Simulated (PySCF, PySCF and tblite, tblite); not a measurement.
# C₈H₁₂O: conformers and averaged spectra, part 2 of 2

PySCF and tblite. Atoms count from 0.

## (7) The ensemble: properties at mPW1PW91/pcSseg-1 in chloroform

What the job is given:

```
{"job": {"study": "conf", "smiles": "CC(=O)[C@H]1[C@@H]2CCC[C@@H]21", "search": {"seed": 5628, "n_embed": 90, "ff_keep": 18, "window": 3.0, "nmax": 4, "temps": [180, 230, 298.15, 330, 400], "t_ref": 298.15, "order": 0.0005}, "level": {"nmr": {"xc": "mPW1PW91", "basis": "pcSseg-1", "solvent": "chloroform"}, "sp": {"xc": "B3LYP", "basis": "def2-SVP", "solvent": "chloroform"}}, "kind": "conf"}, "charge": 0, "multiplicity": 1}
C      3.112271    -0.321066     0.363527
C      2.011991     0.278101    -0.481469
O      2.235805     0.941658    -1.468493
C      0.642917    -0.011207    -0.005122
C     -0.406764     1.063043    -0.231718
C     -1.595172     1.046901     0.700845
C     -2.092433    -0.407351     0.678962
C     -1.644411    -0.985608    -0.672899
C     -0.436546    -0.166073    -1.062591
H      3.038444     0.057106     1.381170
H      4.083633    -0.065343    -0.050392
H      3.001881    -1.403156     0.393390
H      0.574388    -0.614216     0.888942
H     -0.062213     2.007981    -0.624964
H     -2.358663     1.721655     0.309065
H     -1.341516     1.374236     1.710031
H     -3.172734    -0.465087     0.803061
H     -1.639391    -0.970279     1.495445
H     -1.424488    -2.051995    -0.605811
H     -2.420824    -0.847844    -1.427840
H     -0.115095    -0.164511    -2.093611
```

Output:

```text
conformer  sym    E(xTB)   E(DFT)   G(298.15 K)  weight  dipole/D
    1     Cs      0.000    0.000    0.000   0.9954    3.525
    2     Cs      1.927    3.355    3.184   0.0046    3.425

mean shielding (ppm) by class
class atoms           180 K      230 K   298.15 K      330 K      400 K
  0 C  0            150.671    150.671    150.672    150.672    150.674
  1 C  1            -31.052    -31.051    -31.046    -31.042    -31.027
  2 O  2             -243.9   -243.899   -243.899   -243.898   -243.897
  3 C  3            153.228    153.216    153.159     153.11     152.95
  4 C  4,8          148.717    148.715    148.705    148.697    148.671
  5 C  5,7          154.763    154.761    154.752    154.745     154.72
  6 C  6            162.479     162.47    162.427    162.389    162.269
  7 H  9,10,11       29.369     29.369     29.369     29.369     29.369
  8 H  12            30.085     30.085     30.086     30.087      30.09
  9 H  13,20         29.973     29.973     29.972     29.972      29.97
 10 H  14,19         29.781     29.781      29.78     29.779     29.777
 11 H  15,18         29.845     29.845     29.846     29.848     29.852
 12 H  16            30.082     30.081      30.08     30.078     30.074
 13 H  17            30.466     30.466     30.464     30.463     30.458
```

Wall time 1.9 min (1 thread of Arm Neoverse V1, shared host). This counts the runs that the step sums up.

The search (ETKDG and KDG, MMFF94s, GFN2-xTB) embedded 90 structures, kept 4 distinct ones after the force field and 2 after xTB; 2 were carried on (window 3.0 kcal/mol at the search's own energies). Energies: B3LYP/def2-SVP in chloroform with D3(BJ).

The conformers at 298 K:

| no. | group | mirror pair | ΔE xTB | ΔE DFT | ΔG | weight (%) | μ (D) | O2–C1–C3–C4 (°) | A, B, C (GHz) |
| --- | --- | --- | --- | --- | --- | --- | --- | --- | --- |
| 1 | Cs | no | 0.00 | 0.00 | 0.00 | 99.5 | 3.52 | -33 | 3.59, 1.00, 0.99 |
| 2 | Cs | no | 1.93 | 3.35 | 3.18 | 0.5 | 3.42 | -34 | 3.84, 0.96, 0.95 |

Energies in kcal/mol. ΔG holds xTB vibrations and rotation, symmetry numbers and mirror pairs.

Weights (%) by temperature:

| no. | 180 K | 230 K | 298 K | 330 K | 400 K |
| --- | --- | --- | --- | --- | --- |
| 1 | 100.0 | 99.9 | 99.5 | 99.2 | 98.2 |
| 2 | 0.0 | 0.1 | 0.5 | 0.8 | 1.8 |

How the weights hang on the way they are made:

| scheme | 1 | 2 | mean μ (D) |
| --- | --- | --- | --- |
| DFT free energy | 100 | 0 | 3.52 |
| DFT energy, symmetry counted | 100 | 0 | 3.52 |
| DFT energy alone | 100 | 0 | 3.52 |
| xTB energy, symmetry counted | 96 | 4 | 3.52 |
| xTB free energy | 95 | 5 | 3.52 |
| lowest conformer only | 100 | 0 | 3.52 |
| equal weights | 50 | 50 | 3.48 |

Shifts against references run at the same level (¹H TMS 31.75, ¹³C TMS 186.7 ppm of shielding), by class of atoms, at 298 K:

| atoms | environment | no. 1 | no. 2 | average |
| --- | --- | --- | --- | --- |
| C1 | ketone carbonyl carbon | 217.8 | 216.4 | 217.8 |
| C4, C8 | three-membered-ring carbon | 38.0 | 40.6 | 38.0 |
| C0 | methyl carbon α to a carbonyl | 36.1 | 35.9 | 36.1 |
| C3 | three-membered-ring carbon | 33.5 | 49.0 | 33.6 |
| C5, C7 | sp3 CH2 in a ring | 32.0 | 34.4 | 32.0 |
| C6 | sp3 CH2 in a ring | 24.2 | 36.0 | 24.3 |
| H9, H10, H11 | hydrogen on a methyl carbon α to a carbonyl | 2.38 | 2.40 | 2.38 |
| H14, H19 | hydrogen on an sp3 CH2 in a ring | 1.97 | 2.20 | 1.97 |
| H15, H18 | hydrogen on an sp3 CH2 in a ring | 1.90 | 1.50 | 1.90 |
| H13, H20 | hydrogen on a three-membered-ring carbon | 1.77 | 1.95 | 1.77 |
| H16 | hydrogen on an sp3 CH2 in a ring | 1.66 | 2.09 | 1.67 |
| H12 | hydrogen on a three-membered-ring carbon | 1.66 | 1.36 | 1.66 |
| H17 | hydrogen on an sp3 CH2 in a ring | 1.28 | 1.73 | 1.28 |
| O2 | ketone oxygen | -243.9 (σ) | -243.7 (σ) | -243.9 (σ) |

Effective distances for nuclear Overhauser effects, ⟨r⁻⁶⟩^(−1/6) over all pairs of two classes (Å): H16···H17 1.76; H14···H15 1.98; H12···H17 2.32; H15···H17 2.37; H14···H16 2.38; H9···H12 2.75; H15···H16 2.75; H13···H14 2.76.

## (8) Shieldings, conformer 1: HSE06/pcSseg-1 in tetrahydrofuran

What the job is given:

```
{"job": {"xc": "HSE06", "basis": "pcSseg-1", "solvent": "tetrahydrofuran", "kind": "nmr", "pop": false}, "charge": 0, "multiplicity": 1}
C      3.112271    -0.321066     0.363527
C      2.011991     0.278101    -0.481469
O      2.235805     0.941658    -1.468493
C      0.642917    -0.011207    -0.005122
C     -0.406764     1.063043    -0.231718
C     -1.595172     1.046901     0.700845
C     -2.092433    -0.407351     0.678962
C     -1.644411    -0.985608    -0.672899
C     -0.436546    -0.166073    -1.062591
H      3.038444     0.057106     1.381170
H      4.083633    -0.065343    -0.050392
H      3.001881    -1.403156     0.393390
H      0.574388    -0.614216     0.888942
H     -0.062213     2.007981    -0.624964
H     -2.358663     1.721655     0.309065
H     -1.341516     1.374236     1.710031
H     -3.172734    -0.465087     0.803061
H     -1.639391    -0.970279     1.495445
H     -1.424488    -2.051995    -0.605811
H     -2.420824    -0.847844    -1.427840
H     -0.115095    -0.164511    -2.093611
```

Output:

```text
coarse grid: 17216 points
cycle   1  E = -386.6143533914  dE =  1.370e+00  |g| = 8.188e-01  |ddm| = 4.103e+00
cycle   2  E = -386.2941094872  dE =  3.202e-01  |g| = 1.524e+00  |ddm| = 2.447e+00
cycle   3  E = -386.7423494422  dE = -4.482e-01  |g| = 2.071e-01  |ddm| = 1.898e+00
cycle   4  E = -386.7517757340  dE = -9.426e-03  |g| = 5.941e-02  |ddm| = 2.329e-01
cycle   5  E = -386.7525226258  dE = -7.469e-04  |g| = 1.727e-02  |ddm| = 7.411e-02
cycle   6  E = -386.7525871760  dE = -6.455e-05  |g| = 5.128e-03  |ddm| = 2.460e-02
cycle   7  E = -386.7525934500  dE = -6.274e-06  |g| = 8.915e-04  |ddm| = 5.582e-03
final grid: 165336 points
cycle   8  E = -386.8221141583  dE = -8.308e-05  |g| = 8.167e-03  |ddm| = 5.767e-02
cycle   9  E = -386.8220962172  dE =  1.794e-05  |g| = 1.208e-02  |ddm| = 1.952e-02
cycle  10  E = -386.8221305595  dE = -3.434e-05  |g| = 2.198e-03  |ddm| = 1.255e-02
cycle  11  E = -386.8221314640  dE = -9.045e-07  |g| = 3.575e-04  |ddm| = 2.255e-03
cycle  12  E = -386.8221314842  dE = -2.023e-08  |g| = 1.597e-04  |ddm| = 4.438e-04
cycle  13  E = -386.8221314891  dE = -4.909e-09  |g| = 3.197e-05  |ddm| = 1.725e-04
cycle  14  E = -386.8221314894  dE = -2.428e-10  |g| = 7.385e-06  |ddm| = 3.633e-05
converged SCF energy = -386.8221314894

GIAO shielding tensors (ppm)
atom      isotropic    diamagn.    paramagn.     s11        s22        s33       span
  0 C      150.811     251.469    -100.658    129.687    129.959    192.787     63.101
  1 C      -31.906     247.034    -278.940   -109.621    -89.685    103.588    213.209
  2 O     -238.871     403.762    -642.634   -742.805   -342.729    368.919   1111.725
  3 C      153.141     256.915    -103.774    119.122    141.673    198.628     79.507
  4 C      148.675     252.189    -103.514    121.210    137.141    187.676     66.466
  5 C      154.938     245.972     -91.033    129.890    161.720    173.205     43.315
  6 C      162.766     250.697     -87.931    134.551    173.930    179.817     45.266
  7 C      154.919     245.967     -91.048    129.869    161.700    173.188     43.318
  8 C      148.653     252.180    -103.526    121.177    137.129    187.655     66.478
  9 H       29.037      29.343      -0.305     25.498     29.087     32.527      7.029
 10 H       29.833      27.078       2.755     26.266     27.508     35.725      9.459
 11 H       29.038      29.349      -0.311     25.498     29.094     32.524      7.026
 12 H       29.974      35.908      -5.934     22.762     32.164     34.996     12.235
 13 H       29.933      33.906      -3.973     23.643     27.902     38.254     14.612
 14 H       29.724      29.965      -0.241     24.273     27.138     37.760     13.487
 15 H       29.775      30.149      -0.373     25.381     27.028     36.916     11.535
 16 H       30.022      29.099       0.923     25.093     26.915     38.058     12.966
 17 H       30.393      31.545      -1.152     26.702     26.909     37.567     10.864
 18 H       29.773      30.146      -0.374     25.379     27.027     36.914     11.535
 19 H       29.724      29.965      -0.242     24.274     27.139     37.759     13.485
 20 H       29.933      33.901      -3.968     23.646     27.903     38.251     14.606
```

It took 52 s on 1 thread of Arm Neoverse V1, shared host; peak memory 1.3 GiB.

In short: HOMO -6.84 eV, LUMO -0.66 eV; dipole 3.93 D.

## (9) Shieldings, conformer 2: HSE06/pcSseg-1 in tetrahydrofuran

What the job is given:

```
{"job": {"xc": "HSE06", "basis": "pcSseg-1", "solvent": "tetrahydrofuran", "kind": "nmr", "pop": false}, "charge": 0, "multiplicity": 1}
C      3.221032     0.018429    -0.185241
C      1.985806    -0.526981     0.492529
O      2.037822    -1.311150     1.412610
C      0.707983    -0.025792    -0.056856
C     -0.476802    -0.973895    -0.053018
C     -1.548086    -0.700590    -1.089796
C     -2.408941     0.416797    -0.477140
C     -1.498307     1.170051     0.506894
C     -0.446382     0.156572     0.911097
H      3.236094     1.102944    -0.097846
H      3.201002    -0.237682    -1.242605
H      4.114235    -0.396499     0.273413
H      0.786039     0.673121    -0.879812
H     -0.286828    -1.989846     0.259119
H     -2.138930    -1.592936    -1.291275
H     -1.102491    -0.375390    -2.032386
H     -3.237214    -0.031039     0.073321
H     -2.828015     1.075951    -1.236246
H     -1.038826     2.036433     0.026233
H     -2.055785     1.526136     1.372015
H     -0.232327     0.002309     1.958031
```

Output:

```text
coarse grid: 17216 points
cycle   1  E = -386.6098294041  dE =  1.360e+00  |g| = 8.178e-01  |ddm| = 4.105e+00
cycle   2  E = -386.2885004222  dE =  3.213e-01  |g| = 1.525e+00  |ddm| = 2.447e+00
cycle   3  E = -386.7375023945  dE = -4.490e-01  |g| = 2.072e-01  |ddm| = 1.904e+00
cycle   4  E = -386.7469996582  dE = -9.497e-03  |g| = 5.787e-02  |ddm| = 2.273e-01
cycle   5  E = -386.7477129219  dE = -7.133e-04  |g| = 1.675e-02  |ddm| = 6.923e-02
cycle   6  E = -386.7477743504  dE = -6.143e-05  |g| = 5.101e-03  |ddm| = 2.372e-02
cycle   7  E = -386.7477805709  dE = -6.220e-06  |g| = 8.818e-04  |ddm| = 5.581e-03
final grid: 165336 points
cycle   8  E = -386.8169657476  dE = -7.507e-05  |g| = 8.073e-03  |ddm| = 5.023e-02
cycle   9  E = -386.8169475407  dE =  1.821e-05  |g| = 1.211e-02  |ddm| = 1.880e-02
cycle  10  E = -386.8169815788  dE = -3.404e-05  |g| = 2.298e-03  |ddm| = 1.229e-02
cycle  11  E = -386.8169825364  dE = -9.576e-07  |g| = 3.163e-04  |ddm| = 2.307e-03
cycle  12  E = -386.8169825506  dE = -1.419e-08  |g| = 1.556e-04  |ddm| = 4.237e-04
cycle  13  E = -386.8169825563  dE = -5.639e-09  |g| = 3.009e-05  |ddm| = 1.702e-04
cycle  14  E = -386.8169825565  dE = -2.152e-10  |g| = 6.833e-06  |ddm| = 3.347e-05
converged SCF energy = -386.8169825565

GIAO shielding tensors (ppm)
atom      isotropic    diamagn.    paramagn.     s11        s22        s33       span
  0 C      150.965     251.595    -100.631    129.875    130.539    192.480     62.604
  1 C      -30.473     247.310    -277.783   -104.909    -90.275    103.765    208.674
  2 O     -238.697     404.229    -642.926   -744.118   -338.047    366.072   1110.190
  3 C      137.427     256.911    -119.484    102.964    121.744    187.572     84.608
  4 C      146.109     252.364    -106.256    108.323    140.444    189.560     81.237
  5 C      152.496     247.305     -94.810    127.175    152.841    177.472     50.298
  6 C      150.904     247.162     -96.258    107.210    166.865    178.636     71.426
  7 C      152.524     247.135     -94.612    127.210    152.891    177.470     50.261
  8 C      146.075     251.910    -105.834    108.302    140.342    189.583     81.281
  9 H       29.013      29.303      -0.290     25.542     29.046     32.453      6.911
 10 H       29.012      29.212      -0.201     25.538     29.048     32.448      6.910
 11 H       29.815      27.035       2.781     26.257     27.526     35.663      9.406
 12 H       30.280      36.000      -5.720     23.938     31.513     35.389     11.451
 13 H       29.751      34.185      -4.434     23.600     27.820     37.833     14.233
 14 H       29.479      30.080      -0.600     24.580     27.140     36.718     12.137
 15 H       30.174      30.823      -0.649     24.799     28.865     36.858     12.058
 16 H       29.603      29.559       0.044     24.023     28.096     36.688     12.665
 17 H       29.944      28.789       1.155     24.834     27.073     37.925     13.091
 18 H       30.172      30.876      -0.704     24.800     28.859     36.857     12.057
 19 H       29.479      30.119      -0.639     24.579     27.141     36.718     12.139
 20 H       29.753      34.133      -4.379     23.598     27.827     37.835     14.237
```

Wall time 53 s (1 thread of Arm Neoverse V1, shared host); peak memory 1.4 GiB.

This run: HOMO -6.80 eV, LUMO -0.69 eV; dipole 3.84 D.

## (10) Boltzmann average: properties at HSE06/pcSseg-1 in tetrahydrofuran

Changed since step 7:

```diff
@@ -1,2 +1,2 @@
-{"job": {"study": "conf", "smiles": "CC(=O)[C@H]1[C@@H]2CCC[C@@H]21", "search": {"seed": 5628, "n_embed": 90, "ff_keep": 18, "window": 3.0, "nmax": 4, "temps": [180, 230, 298.15, 330, 400], "t_ref": 298.15, "order": 0.0005}, "level": {"nmr": {"xc": "mPW1PW91", "basis": "pcSseg-1", "solvent": "chloroform"}, "sp": {"xc": "B3LYP", "basis": "def2-SVP", "solvent": "chloroform"}}, "kind": "conf"}, "charge": 0, "multiplicity": 1}
+{"job": {"study": "conf", "smiles": "CC(=O)[C@H]1[C@@H]2CCC[C@@H]21", "search": {"seed": 5628, "n_embed": 90, "ff_keep": 18, "window": 3.0, "nmax": 4, "temps": [180, 230, 298.15, 330, 400], "t_ref": 298.15, "order": 0.0005}, "level": {"nmr": {"xc": "HSE06", "basis": "pcSseg-1", "solvent": "tetrahydrofuran"}, "change": "HSE06/pcSseg-1; solvent tetrahydrofuran", "top": 4}, "kind": "conf"}, "charge": 0, "multiplicity": 1}
 C      3.112271    -0.321066     0.363527
```

Output:

```text
conformer  sym    E(xTB)   E(DFT)   G(298.15 K)  weight  dipole/D
    1     Cs      0.000    0.000    0.000   0.9949    3.926
    2     Cs      1.927    3.298    3.126   0.0051    3.837

mean shielding (ppm) by class
class atoms           180 K      230 K   298.15 K      330 K      400 K
  0 C  0            150.811    150.811    150.812    150.812    150.814
  1 C  1            -31.906    -31.905    -31.899    -31.894    -31.879
  2 O  2           -238.871   -238.871   -238.871    -238.87   -238.868
  3 C  3            153.139    153.125    153.061    153.008    152.836
  4 C  4,8          148.664    148.662    148.651    148.643    148.615
  5 C  5,7          154.928    154.926    154.916    154.908    154.882
  6 C  6            162.764    162.754    162.705    162.665    162.536
  7 H  9,10,11       29.303     29.303     29.303     29.303     29.303
  8 H  12            29.974     29.974     29.976     29.977      29.98
  9 H  13,20         29.933     29.933     29.932     29.932      29.93
 10 H  14,19         29.724     29.723     29.723     29.722     29.719
 11 H  15,18         29.774     29.774     29.776     29.777     29.782
 12 H  16            30.022     30.022      30.02     30.018     30.014
 13 H  17            30.393     30.392      30.39     30.389     30.384
```

Wall time 1.8 min (1 thread of Arm Neoverse V1, shared host). This counts the runs that the step sums up.

Against the first level, at 298 K (shieldings, ppm; largest changes first):

| atoms | mPW1PW91/pcSseg-1 in chloroform | HSE06/pcSseg-1 in tetrahydrofuran | change |
| --- | --- | --- | --- |
| O2 | -243.9 | -238.9 | +5.0 |
| C1 | -31.0 | -31.9 | -0.9 |
| C6 | 162.4 | 162.7 | +0.3 |
| C5, C7 | 154.8 | 154.9 | +0.2 |
| C0 | 150.7 | 150.8 | +0.1 |
| H12 | 30.09 | 29.98 | -0.11 |
| C3 | 153.2 | 153.1 | -0.1 |
| H17 | 30.46 | 30.39 | -0.07 |
| H15, H18 | 29.85 | 29.78 | -0.07 |
| H9, H10, H11 | 29.37 | 29.30 | -0.07 |

Weights: from B3LYP/def2-SVP in chloroform energies 1: 100 %, 2: 0 %; from HSE06/pcSseg-1 in tetrahydrofuran energies 1: 99 %, 2: 1 % (with a dispersion term where the level has one and the same thermal terms, so they don't follow from the SCF energies alone). Times: 1.9 min and 1.8 min.

## (11) What came out

What follows sums up all 2 parts.

| quantity | value |
| --- | --- |
| conformers | 2; the first in weight is no. 1 (Cs), 100 % at 298 K |
| root-mean-square dipole | 3.52 D |
| averaged ¹³C shifts (mPW1PW91/pcSseg-1 in chloroform) | 217.8, 38.0, 36.1, 33.6, 32.0, 24.3 ppm |
| averaged ¹H shifts (mPW1PW91/pcSseg-1 in chloroform) | 2.38, 1.97, 1.90, 1.77, 1.67, 1.66, 1.28 ppm |

In words: At 298 K conformer 1 holds 100 % of the ensemble (100 % at 180 K, 98 % at 400 K). Going from mPW1PW91/pcSseg-1 in chloroform to HSE06/pcSseg-1 in tetrahydrofuran moves O2 most, by 5.0 ppm of raw shielding; the energies behind both averages, dispersion terms included where typed, rank the same conformer first.
